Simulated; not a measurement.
# Dy2Be3O: what a guessed cell relaxes into

Where does this trial cell of Dy2Be3O go when cell and atoms are let free?

Program: an electronic-structure code. Level of theory: DFT PBE, scalar-relativistic, plane waves, PAW; 4f electrons in the core of a trivalent norm-conserving potential. These are calculated values, not measurements.

### 1 Starting point

It takes space group P-6m2 (No. 187, hexagonal). The conventional cell has a = 4.909 Å, b = 4.909 Å, c = 4.157 Å, α = 90.00°, β = 90.00°, γ = 120.00°. Around Dy (site symmetry -6m2) lie 3 Dy at 2.83 Å and 6 Be at 2.94 Å. Dy (site symmetry -6m2) is surrounded by 2 Be at 2.08 Å. Around Be (site symmetry 3m) lie 1 O at 1.30 Å. Be (site symmetry -6m2) has 2 Dy at 2.08 Å in its first shell of neighbours. Around O (site symmetry -6m2) lie 2 Be at 1.30 Å.

Structure file:

```
CELL_PARAMETERS angstrom
4.90873 0.00000 0.00000
-2.45437 4.25109 0.00000
0.00000 0.00000 4.15712
ATOMIC_POSITIONS crystal
Dy 0.66667 0.33333 0.00000
Dy 0.00000 0.00000 0.00000
Be 0.33333 0.66667 0.18757
Be 0.33333 0.66667 0.81243
Be 0.00000 0.00000 0.50000
O 0.33333 0.66667 0.50000
```

Recipe of the guess: random cell by space group and Wyckoff sites (P-6m2, No. 187). Lengths come from tabulated atomic sizes and are only a guess.

### 2 A first look at the guess

input.yaml reads:

```yaml
crystal:
  lattice:
    - [4.90873455, 0.0, 0.0]
    - [-2.45436727, 4.25108882, 0.0]
    - [0.0, 0.0, 4.15712042]
  atoms:
    - { symbol: Dy, position: [0.66666667, 0.33333333, 0.0] }
    - { symbol: Dy, position: [0.0, 0.0, 0.0] }
    - { symbol: Be, position: [0.33333333, 0.66666667, 0.18756525] }
    - { symbol: Be, position: [0.33333333, 0.66666667, 0.81243475] }
    - { symbol: Be, position: [0.0, 0.0, 0.5] }
    - { symbol: O, position: [0.33333333, 0.66666667, 0.5] }
basis:
  ecutwfc: 630
kpoints:
  mp_grid: { grid: [6, 6, 4] }
hamiltonian:
  xc: pbe
  pseudopotentials:
    kind: paw
    paw: { Dy: "pseudopotentials/pbe/nc/lanthanide_3plus/Dy.nc.paw" }
scf:
  occupations: { method: gaussian, width: 0.1 }
  lower_state_search: "off"
output:
  forces: true
  stress: true
  eigenvalues: true
```

Run with:

```sh
$ dft run input.yaml --threads 1 --pin off --max-ram 2560MiB --backend cpu --events-out ev --progress --plain --runs-dir out
```

What it wrote, shortened:

```text
[...]
SCF converged after 11 iterations
Free energy (F): -3199.882029 eV
[...]
E sigma→0 (E₀):  -3199.872059 eV
Entropy (-TS):   -0.019941 eV (-3.324 meV/atom)
Fermi energy:    9.752807 eV
[...]
--- Forces (eV/Å), atoms counted from 1 ---
  atom   1  Dy    -0.00000000     0.00000000     0.00000000
  atom   2  Dy    -0.00000000    -0.00000000     0.00000000
  atom   3  Be    -0.00000000     0.00000000    -0.19007238
  atom   4  Be    -0.00000000     0.00000000     0.19007238
  atom   5  Be     0.00000000     0.00000000     0.00000000
  atom   6  O      0.00000000     0.00000000     0.00000000
[...]
--- Stress (GPa, compression-positive) ---
       10.754876       0.000000       0.000000
       -0.000000      10.754876       0.000000
        0.000000       0.000000      75.896492
  P = ⅓ Tr σ = 32.4687 GPa (324.687 kbar)
--- Band table (eV; the first three rows and the last of 21) ---
  k-point 0: bands = ["-37.8194", "-36.5233", "-14.0875", "-14.0875", "-13.6030", "-12.8602", "-12.2660", "-12.2660", "-10.1447", "2.7327", "4.1324", "4.3855", "4.3855", "7.0970", "10.1214", "10.1214", "11.1333", "11.1333", "11.3679", "11.5423", "11.5423", "13.2252", "13.2252"]
[...]
```

It took 10 s on 1 thread of Arm Neoverse V1, shared host; peak memory 0.33 GiB.

The probe gives pressure 32.5 GPa, largest force 0.19 eV/Å, gap on this mesh none (metal). A guess like this is first relaxed loosely on the coarse mesh.

### 3 Rough relaxation on the coarse mesh

input.yaml: that of step 2 with these lines changed.

```diff
@@ -28 +28,6 @@
   eigenvalues: true
+relax:
+  adjacent_minimum: "off"
+  f_tol: 0.04
+  max_steps: 70
+  cell: { stress_tol: 0.4 }
```

Run with:

```sh
$ dft run input.yaml --threads 1 --pin off --max-ram 2560MiB --backend cpu --events-out ev --progress --plain --runs-dir out
```

What it wrote:

```text
Warning: RAYON_NUM_THREADS=1 ignored (pool sized by the plan → 1); use --threads N
Dy: read from a norm-conserving record beside PAW files; such a site has no one-centre terms, and under a hybrid no exact exchange with its core (scaled_semilocal), whatever hamiltonian.pseudopotentials.frozen_core_exchange says
Engine: dft, aarch64-unknown-linux-gnu
Pseudopotentials: kind: paw
Pseudopotential: Dy, nc, valence charge 11, recommended cutoff 625.861884 eV (normal), <dir>
Pseudopotential: Be, paw, valence charge 2, recommended cutoff 420 eV (normal), Be.paw
Pseudopotential: O, paw, valence charge 6, recommended cutoff 420 eV (normal), O.paw
Functional definition: PBE
  parameter kappa = 0.804
  parameter beta = 0.06672455060314922
  exchange = pbe_x(kappa = kappa, mu = beta*pi^2/3)
  correlation = pbe_c(beta = beta)
Crystal: 6 atoms, lattice volume = 86.749 Å³
Basis set: ecut = 630 eV, 3095 PW (Γ), exchange–correlation on 90×90×72 points (8 copies of the dense FFT grid, shifted against one another)
Bands: 23, of which v1, the nominal top of the filled ones, is band 17 counted from 1 (16 counted from 0)
Symmetry: 12 space group operations
Space group: P-6m2 (ITA 187), of the structure as read, at distance tolerance 4.4e-5 Å
k-points: 21 of 144 (time reversal used)
Non-local potential: Dy, projectors of the file, l = 0: 2, l = 1: 2, l = 2: 2, l = 3: 1
Non-local potential: Be, projectors of the file, l = 0: 2, l = 1: 2, l = 2: 1
Non-local potential: O, projectors of the file, l = 0: 2, l = 1: 2, l = 2: 1
PAW form: soft (Blöchl's): semilocal exchange-correlation on the pseudo side does not see the compensation charge
PAW one-centre angular grid: Be, 110 points (default); XC on 64 Gauss nodes
PAW one-centre angular grid: O, 110 points (default); XC on 64 Gauss nodes
Initial density: superposition of atomic densities (chi_scale 0.1, normalization cell, long waves kept (reshape's long-wave potential 0.01 eV rms))
Initial wavefunctions: pseudopotential atomic-orbital guess
Functional: x = pbe(κ = 0.804, μ = 0.2195149727645171), c = pbe(β = 0.06672455060314922)
SCF iter   1: F=—  HF=-3206.074454 eV  |F-HF|=—  |Δ(HF+E_count)|=         —  Δρ=1.58e-1  dr2=3.64e1  ethr=3.10e-3  ⟨swp⟩=7.8  Hψ=3211  notcnv=0
preconditioner: auto → Kerker (q_TF=auto, 2.334 Å⁻¹)  [metal: Δε(μ)=0.010 eV  Ē_g=6.253 eV  σ=0.100 eV  W_gap=0.06  n_scr=20 (ndim 8)  ℏωp=16.9 eV  f_vac=0.000  D(μ)=8.73/eV (n_scr^D=130)]
SCF iter   2: F=—  HF=-3201.654606 eV  |F-HF|=—  |Δ(HF+E_count)|=    4.42e0  Δρ=6.80e-2  dr2=8.32e0  ethr=3.10e-3  ⟨swp⟩=4.1  Hψ=1272  notcnv=0  defer=18
SCF iter   3: F=—  HF=-3200.057147 eV  |F-HF|=—  |Δ(HF+E_count)|=    1.60e0  Δρ=1.76e-2  dr2=7.47e-1  ethr=3.10e-3  ⟨swp⟩=4.6  Hψ=1280  notcnv=0  defer=17
SCF iter   4: F=—  HF=-3199.892863 eV  |F-HF|=—  |Δ(HF+E_count)|=   1.64e-1  Δρ=6.47e-3  dr2=7.10e-2  ethr=2.20e-3  ⟨swp⟩=3.3  Hψ=871  notcnv=0  defer=18
SCF iter   5: F=—  HF=-3199.884623 eV  |F-HF|=—  |Δ(HF+E_count)|=   8.24e-3  Δρ=2.65e-3  dr2=1.70e-2  ethr=2.09e-4  ⟨swp⟩=3.0  Hψ=907  notcnv=0  defer=18
SCF iter   6: F=—  HF=-3199.881942 eV  |F-HF|=—  |Δ(HF+E_count)|=   2.68e-3  Δρ=7.86e-4  dr2=9.45e-4  ethr=5.00e-5  ⟨swp⟩=1.7  Hψ=699  notcnv=0  defer=16
SCF iter   7: F=—  HF=-3199.881980 eV  |F-HF|=—  |Δ(HF+E_count)|=   3.85e-5  Δρ=3.62e-4  dr2=1.56e-4  ethr=2.78e-6  ⟨swp⟩=3.0  Hψ=884  notcnv=0  defer=16
SCF iter   8: F=—  HF=-3199.881957 eV  |F-HF|=—  |Δ(HF+E_count)|=   2.31e-5  Δρ=9.02e-5  dr2=1.82e-5  ethr=4.58e-7  ⟨swp⟩=2.3  Hψ=730  notcnv=0  defer=16
SCF iter   9: F=—  HF=-3199.882030 eV  |F-HF|=—  |Δ(HF+E_count)|=   7.27e-5  Δρ=3.45e-5  dr2=2.18e-6  ethr=5.35e-8  ⟨swp⟩=2.8  Hψ=817  notcnv=0  defer=16
SCF iter  10: F=—  HF=-3199.882030 eV  |F-HF|=—  |Δ(HF+E_count)|=   1.55e-7  Δρ=1.55e-5  dr2=3.97e-7  ethr=6.40e-9  ⟨swp⟩=2.9  Hψ=785  notcnv=0  defer=16
SCF iter  11: F=-3199.882029 eV  HF=-3199.882029 eV  |F-HF|=1.30e-10  |Δ(HF+E_count)|=   5.55e-8  Δρ=1.26e-6  dr2=1.81e-9  ethr=2.94e-10  ⟨swp⟩=14.2  Hψ=3197  notcnv=0
SCF 1 converged in 11 iterations: F = -3199.882029 eV  dr2 = 1.81e-9
relax step   1: F+E_penalty+E_count = -3199.88202946 eV  Δ(F+E_penalty+E_count) = +0.000e0 eV  max|allowed force component| = 1.900e-1 eV/Å  Δτ_max = 0.0000 Å  P = +32.469 GPa  Ω = 86.749 Å³  (11 SCF iters, dr2 threshold 1.00e-7 eV, accepted)
Crystal: 6 atoms, lattice volume = 93.703 Å³
Basis set: ecut = 630 eV, 3359 PW (Γ), exchange–correlation on 90×90×72 points (8 copies of the dense FFT grid, shifted against one another)
Initial density: handed on by an earlier stage of this run
Initial wavefunctions: those handed on with the density
iter 1 solved again at ethr=7.93e-4 eV; its pass at ethr=3.10e-3 eV (dr2=2.69e-1 eV) is discarded
SCF iter   1: F=—  HF=-3201.709949 eV  |F-HF|=—  |Δ(HF+E_count)|=         —  Δρ=1.26e-2  dr2=2.73e-1  ethr=7.93e-4  ⟨swp⟩=1.6  Hψ=3639  notcnv=0
preconditioner: auto → Kerker (q_TF=auto, 2.304 Å⁻¹)  [metal: Δε(μ)=0.022 eV  Ē_g=5.022 eV  σ=0.100 eV  W_gap=0.12  n_scr=20 (ndim 8)  ℏωp=15.3 eV  f_vac=0.000  D(μ)=5.31/eV (n_scr^D=46)]
SCF iter   2: F=—  HF=-3201.660074 eV  |F-HF|=—  |Δ(HF+E_count)|=   4.99e-2  Δρ=6.10e-3  dr2=5.73e-2  ethr=7.93e-4  ⟨swp⟩=1.9  Hψ=539  notcnv=0
SCF iter   3: F=—  HF=-3201.650287 eV  |F-HF|=—  |Δ(HF+E_count)|=   9.79e-3  Δρ=1.42e-3  dr2=3.70e-3  ethr=1.68e-4  ⟨swp⟩=2.4  Hψ=792  notcnv=0
SCF iter   4: F=—  HF=-3201.649858 eV  |F-HF|=—  |Δ(HF+E_count)|=   4.29e-4  Δρ=7.05e-4  dr2=8.82e-4  ethr=1.09e-5  ⟨swp⟩=2.6  Hψ=826  notcnv=0
SCF iter   5: F=—  HF=-3201.649867 eV  |F-HF|=—  |Δ(HF+E_count)|=   9.03e-6  Δρ=1.84e-4  dr2=3.58e-5  ethr=2.59e-6  ⟨swp⟩=2.4  Hψ=828  notcnv=0
SCF iter   6: F=—  HF=-3201.649949 eV  |F-HF|=—  |Δ(HF+E_count)|=   8.18e-5  Δρ=8.15e-5  dr2=5.65e-6  ethr=1.05e-7  ⟨swp⟩=2.9  Hψ=937  notcnv=0
SCF iter   7: F=-3201.649949 eV  HF=-3201.649949 eV  |F-HF|=2.20e-7  |Δ(HF+E_count)|=   4.51e-7  Δρ=1.60e-5  dr2=3.95e-7  ethr=1.76e-9  ⟨swp⟩=8.9  Hψ=3277  notcnv=0
SCF 2 converged in 7 iterations: F = -3201.649949 eV  dr2 = 3.95e-7
relax step   2: F+E_penalty+E_count = -3201.64994852 eV  Δ(F+E_penalty+E_count) = -1.768e0 eV  max|allowed force component| = 3.259e-1 eV/Å  Δτ_max = 0.0116 Å  P = +20.577 GPa  Ω = 93.703 Å³  energy of the carried Pulay correction = -3.182e-3 eV  (7 SCF iters, dr2 threshold 6.00e-7 eV, accepted)
Crystal: 6 atoms, lattice volume = 100.436 Å³
Basis set: ecut = 630 eV, 3589 PW (Γ), exchange–correlation on 90×90×72 points (8 copies of the dense FFT grid, shifted against one another)
iter 1 solved again at ethr=6.01e-4 eV; its pass at ethr=3.10e-3 eV (dr2=2.05e-1 eV) is discarded
SCF iter   1: F=—  HF=-3202.801961 eV  |F-HF|=—  |Δ(HF+E_count)|=         —  Δρ=1.06e-2  dr2=2.07e-1  ethr=6.01e-4  ⟨swp⟩=1.8  Hψ=3550  notcnv=0
preconditioner: auto → Kerker (q_TF=auto, 2.278 Å⁻¹)  [metal: Δε(μ)=0.065 eV  Ē_g=4.808 eV  σ=0.100 eV  W_gap=0.35  n_scr=20 (ndim 8)  ℏωp=14.8 eV  f_vac=0.000  D(μ)=6.38/eV (n_scr^D=70)]
SCF iter   2: F=—  HF=-3202.762539 eV  |F-HF|=—  |Δ(HF+E_count)|=   3.94e-2  Δρ=5.43e-3  dr2=5.91e-2  ethr=6.01e-4  ⟨swp⟩=1.7  Hψ=526  notcnv=0
SCF iter   3: F=—  HF=-3202.750570 eV  |F-HF|=—  |Δ(HF+E_count)|=   1.20e-2  Δρ=1.50e-3  dr2=3.62e-3  ethr=1.74e-4  ⟨swp⟩=2.2  Hψ=725  notcnv=0
SCF iter   4: F=—  HF=-3202.750225 eV  |F-HF|=—  |Δ(HF+E_count)|=   3.46e-4  Δρ=6.93e-4  dr2=9.37e-4  ethr=1.06e-5  ⟨swp⟩=2.8  Hψ=1050  notcnv=0
SCF iter   5: F=—  HF=-3202.750087 eV  |F-HF|=—  |Δ(HF+E_count)|=   1.38e-4  Δρ=1.84e-4  dr2=5.47e-5  ethr=2.76e-6  ⟨swp⟩=2.2  Hψ=706  notcnv=0
SCF iter   6: F=—  HF=-3202.750140 eV  |F-HF|=—  |Δ(HF+E_count)|=   5.33e-5  Δρ=6.29e-5  dr2=3.97e-6  ethr=1.61e-7  ⟨swp⟩=2.9  Hψ=859  notcnv=0
SCF iter   7: F=-3202.750140 eV  HF=-3202.750140 eV  |F-HF|=5.93e-8  |Δ(HF+E_count)|=   3.63e-7  Δρ=9.50e-6  dr2=6.81e-8  ethr=1.76e-9  ⟨swp⟩=12.3  Hψ=3075  notcnv=0
SCF 3 converged in 7 iterations: F = -3202.750140 eV  dr2 = 6.81e-8
relax step   3: F+E_penalty+E_count = -3202.75014043 eV  Δ(F+E_penalty+E_count) = -1.100e0 eV  max|allowed force component| = 2.813e-1 eV/Å  Δτ_max = 0.0175 Å  P = +12.560 GPa  Ω = 100.436 Å³  energy of the carried Pulay correction = -6.038e-3 eV  (7 SCF iters, dr2 threshold 6.00e-7 eV, accepted)
[... from here on, the SCF cycles and remarks between the steps are left out ...]
relax step   4: F+E_penalty+E_count = -3203.39307345 eV  Δ(F+E_penalty+E_count) = -6.429e-1 eV  max|allowed force component| = 3.109e-1 eV/Å  Δτ_max = 0.0192 Å  P = +5.633 GPa  Ω = 109.024 Å³  energy of the carried Pulay correction = -9.399e-3 eV  (7 SCF iters, dr2 threshold 6.00e-7 eV, accepted)
relax step   5: F+E_penalty+E_count = -3203.61072762 eV  Δ(F+E_penalty+E_count) = -2.177e-1 eV  max|allowed force component| = 3.322e-1 eV/Å  Δτ_max = 0.0198 Å  P = +0.891 GPa  Ω = 118.142 Å³  energy of the carried Pulay correction = -1.266e-2 eV  (8 SCF iters, dr2 threshold 6.00e-7 eV, accepted)
relax step   6: F+E_penalty+E_count = -3203.58728672 eV  Δ(F+E_penalty+E_count) = +2.344e-2 eV  max|allowed force component| = 1.135e0 eV/Å  Δτ_max = 0.0487 Å  P = +1.027 GPa  Ω = 120.350 Å³  energy of the carried Pulay correction = -1.341e-2 eV  (7 SCF iters, dr2 threshold 6.00e-7 eV, rejected (line search))
relax step   7: F+E_penalty+E_count = -3203.62575494 eV  Δ(F+E_penalty+E_count) = -1.503e-2 eV  max|allowed force component| = 6.612e-3 eV/Å  Δτ_max = 0.0136 Å  P = +0.503 GPa  Ω = 119.435 Å³  energy of the carried Pulay correction = -1.310e-2 eV  (8 SCF iters, accepted)
relax step   8: F+E_penalty+E_count = -3203.62806278 eV  Δ(F+E_penalty+E_count) = -2.308e-3 eV  max|allowed force component| = 7.169e-4 eV/Å  Δτ_max = 0.0039 Å  P = -0.026 GPa  Ω = 120.637 Å³  energy of the carried Pulay correction = -1.351e-2 eV  (6 SCF iters, dr2 threshold 6.00e-7 eV, accepted)
relax step   9: F+E_penalty+E_count = -3203.76185658 eV  Δ(F+E_penalty+E_count) = -1.338e-1 eV  max|allowed force component| = 1.957e-3 eV/Å  Δτ_max = 0.0000 Å  P = +1.181 GPa  Ω = 120.637 Å³  stress off target by 2.05e0 GPa  SCF on the basis re-selected at this cell (its energy is not comparable with the rows above)  (7 SCF iters)
relax step  10: F+E_penalty+E_count = -3203.77499412 eV  Δ(F+E_penalty+E_count) = -1.314e-2 eV  max|allowed force component| = 1.527e-2 eV/Å  Δτ_max = 0.0083 Å  P = +0.244 GPa  Ω = 123.495 Å³  energy of the carried Pulay correction = -1.102e-3 eV  (7 SCF iters, dr2 threshold 6.00e-7 eV, accepted)
iter 1 solved again at ethr=1.74e-7 eV; its pass at ethr=3.10e-3 eV (dr2=5.91e-5 eV) is discarded
SCF iter   1: F=—  HF=-3203.776115 eV  |F-HF|=—  |Δ(HF+E_count)|=         —  Δρ=6.41e-5  dr2=6.71e-7  ethr=1.74e-7  ⟨swp⟩=5.3  Hψ=5111  notcnv=0
preconditioner: auto → Kerker (q_TF=auto, 2.201 Å⁻¹)  [metal: Δε(μ)=0.020 eV  Ē_g=4.159 eV  σ=0.100 eV  W_gap=0.11  n_scr=20 (ndim 8)  ℏωp=13.4 eV  f_vac=0.000  D(μ)=7.67/eV (n_scr^D=70)]
SCF iter   2: F=—  HF=-3203.776128 eV  |F-HF|=—  |Δ(HF+E_count)|=   1.33e-5  Δρ=3.26e-5  dr2=1.86e-7  ethr=1.97e-9  ⟨swp⟩=3.0  Hψ=991  notcnv=0
SCF iter   3: F=—  HF=-3203.776136 eV  |F-HF|=—  |Δ(HF+E_count)|=   7.58e-6  Δρ=2.61e-6  dr2=1.92e-8  ethr=5.47e-10  ⟨swp⟩=2.7  Hψ=943  notcnv=0
SCF iter   4: F=—  HF=-3203.776136 eV  |F-HF|=—  |Δ(HF+E_count)|=   7.68e-9  Δρ=1.23e-6  dr2=4.45e-9  ethr=5.65e-11  ⟨swp⟩=2.2  Hψ=774  notcnv=0
iter 5 did not close the SCF: its close was put off for the readings that it lacked (scf_convergence_deferred on its scf_iter line)
SCF iter   5: F=-3203.776136 eV  HF=-3203.776136 eV  |F-HF|=9.73e-11  |Δ(HF+E_count)|=   3.65e-9  Δρ=3.36e-7  dr2=1.67e-10  ethr=1.31e-11  ⟨swp⟩=2.4  Hψ=763  notcnv=0
SCF iter   6: F=-3203.776136 eV  HF=-3203.776136 eV  |F-HF|=1.82e-12  |Δ(HF+E_count)|=  1.24e-10  Δρ=7.42e-8  dr2=1.33e-11  ethr=1.00e-12  ⟨swp⟩=5.7  Hψ=2450  notcnv=0
SCF 11 converged in 6 iterations: F = -3203.776136 eV  dr2 = 1.33e-11
relax step  11: F+E_penalty+E_count = -3203.77613555 eV  Δ(F+E_penalty+E_count) = -1.141e-3 eV  max|allowed force component| = 1.451e-2 eV/Å  Δτ_max = 0.0000 Å  P = +0.248 GPa  Ω = 123.495 Å³  stress off target by 2.90e-1 GPa  SCF on the basis re-selected at this cell (its energy is not comparable with the rows above)  (6 SCF iters)
basis re-selected at this cell: Δ(F+E_penalty+E_count) = -1.141e-3 eV, ΔP = +0.004 GPa vs the last step (what re-selecting the basis moved, of the pressure what is left beyond the Pulay correction that the steps carried, after the strain that the cell walked since its last selection, with what the two solves' SCF thresholds leave and, on support functions, any second-order correction that the steps lacked; it is no measure of the basis error at this ecutwfc). This SCF's stress stands 2.90e-1 GPa from its target on what of the cell is left free (relax.cell.stress_tol is 4.00e-1 GPa) and its largest allowed force component is 1.45e-2 eV/Å (relax.f_tol is 4.00e-2 eV/Å): within both
SCF converged after 6 iterations
Free energy (F): -3203.776136 eV
Harris-Foulkes:  -3203.776136 eV  (|F-HF|=1.82e-12)
Internal energy: -3203.737810 eV  (E = F + TS)
E sigma→0 (E₀):  -3203.756973 eV
Entropy (-TS):   -0.038325 eV (-6.388 meV/atom)
Fermi energy:    6.312642 eV
--- Per-component energies (eV) ---
  E_band       = -341.078298
  E_kinetic    = 804.465049
  E_local      = -1940.035859  (includes V_loc(G=0)·N_el)
  E_nonlocal   = 111.941661
  E_hartree    = 636.376332
  E_xc         = -722.145163
  E_vxc        = -549.792525  (∫ρ·V_xc dr)
  E_paw        = -337.105388  (= ΣΔE_a)
  E_vpaw       = -40.409834  (= ΣTr[D̂ρ^β])
  E_aug_tail   = 0.000542  (compensation charges beyond the density's cutoff)
  E_ewald      = -1757.234985
  E_smearing   = -0.038325  (= −TS)
  E_closure    = -0.000000  (closes the sum)
  Σ components = -3203.776136   (vs F -3203.776136, Δ=0.00e0)
--- Forces (eV/Å), atoms counted from 1 ---
  atom   1  Dy     0.00000000     0.00000000     0.00000000
  atom   2  Dy     0.00000000    -0.00000000     0.00000000
  atom   3  Be     0.00000000    -0.00000000     0.01451240
  atom   4  Be     0.00000000    -0.00000000    -0.01451240
  atom   5  Be    -0.00000000    -0.00000000     0.00000000
  atom   6  O      0.00000000     0.00000000     0.00000000
  max |Σ_I F_I| component: 5.03e-17 eV/Å
--- Stress (GPa, compression-positive) ---
        0.290269      -0.000000       0.000000
       -0.000000       0.290269       0.000000
        0.000000       0.000000       0.163084
  P = ⅓ Tr σ = 0.2479 GPa (2.479 kbar)
--- Band table (eV; the first three rows and the last of 21) ---
  k-point 0: bands = ["-41.9018", "-40.7562", "-17.8000", "-17.8000", "-17.7273", "-16.6006", "-16.5600", "-16.5600", "-12.4592", "-0.0108", "1.0063", "2.2776", "2.2776", "3.7946", "6.3451", "6.3451", "7.2599", "7.2599", "7.6163", "7.6163", "7.7744", "7.9317", "8.7438"]
  k-point 1: bands = ["-41.9018", "-40.7563", "-17.7997", "-17.7997", "-17.7303", "-16.5999", "-16.5596", "-16.5596", "-12.4568", "-0.1702", "1.4239", "2.3671", "2.3671", "3.9415", "5.9219", "5.9219", "6.4614", "6.4614", "6.7526", "8.1256", "8.1256", "8.3750", "8.8360"]
  k-point 2: bands = ["-41.9017", "-40.7564", "-17.7993", "-17.7993", "-17.7332", "-16.5991", "-16.5591", "-16.5591", "-12.4544", "-0.2801", "1.8611", "2.4680", "2.4680", "4.1831", "5.5526", "5.5526", "5.7081", "6.0826", "6.0826", "8.2671", "8.2671", "8.8276", "8.9319"]
  k-point 20: bands = ["-41.8967", "-40.7627", "-17.8761", "-17.7216", "-17.6530", "-16.7218", "-16.6117", "-16.4686", "-12.4537", "-0.0975", "2.0742", "2.1939", "2.8374", "4.5494", "5.0175", "5.1191", "5.5423", "6.5308", "6.6767", "7.3781", "7.4007", "7.6686", "8.6364"]
--- Relaxed structure (9 steps of the walk, 8 accepted, 2 SCFs on fresh bases) ---
  F+E_penalty+E_count = -3203.77613555 eV   max|allowed force component| = 1.451e-2 eV/Å   (the final SCF, on the basis selected at the relaxed cell)
  cell:  # Å, volume = 123.4951 Å³
    - [5.3091760682645415, -3.122244768183974e-9, 0.0]
    - [-2.6545880314283274, 4.5978813498426, 0.0]
    - [0.0, 0.0, 5.059000210688667]
  atoms:
    - { symbol: Dy, position: [0.6666666666666667, 0.3333333333333333, -2.0864484315044292e-19] }
    - { symbol: Dy, position: [3.083952848478715e-17, -1.2335811476632917e-17, -2.0864484315044292e-19] }
    - { symbol: Be, position: [0.3333333333333334, 0.6666666666666667, 0.210127427649276] }
    - { symbol: Be, position: [0.3333333333333334, 0.6666666666666667, 0.7898725723507238] }
    - { symbol: Be, position: [3.083952848478715e-17, -1.2335811476632917e-17, 0.49999999999999994] }
    - { symbol: O, position: [0.3333333333333334, 0.6666666666666667, 0.49999999999999994] }
```

It took 1.9 min on 1 thread of Arm Neoverse V1, shared host; peak memory 0.4 GiB.

Step by step:

```
step  E - E(step 1) (eV/cell)  largest force component (eV/Å)  pressure (GPa)  volume (Å³)
   1                   0.0000                          0.1900           32.47        86.75
   2                  -1.7679                          0.3259           20.58        93.70
   3                  -2.8681                          0.2813           12.56       100.44
   4                  -3.5110                          0.3109            5.63       109.02
   5                  -3.7287                          0.3322            0.89       118.14
   6                  -3.7053                          1.1352            1.03       120.35
   7                  -3.7437                          0.0066            0.50       119.44
   8                  -3.7460                          0.0007           -0.03       120.64
   9                  -3.8798                          0.0020            1.18       120.64
  10                  -3.8930                          0.0153            0.24       123.50
  11                  -3.8941                          0.0145            0.25       123.50
```

Step 1 is the start. Steps 9, 11 each repeat the geometry before them on a plane-wave basis chosen anew, so the energy can jump there without any move. Step 6 was tried and not accepted.

|  | before | after | change |
| --- | --- | --- | --- |
| a (Å) | 4.909 | 5.309 | +8.2 % |
| b (Å) | 4.909 | 5.309 | +8.2 % |
| c (Å) | 4.157 | 5.059 | +21.7 % |
| volume (Å³/atom) | 14.46 | 20.58 | +42.4 % |
| shortest distance (Å) | 1.299 | 1.466 | +12.9 % |
| space group (0.01 Å) | P-6m2 | P-6m2 | same |

Forces and stress were held to the start's 12 operations: a distortion of lower symmetry was not tested.

(Part 1 of 2 ends here.)
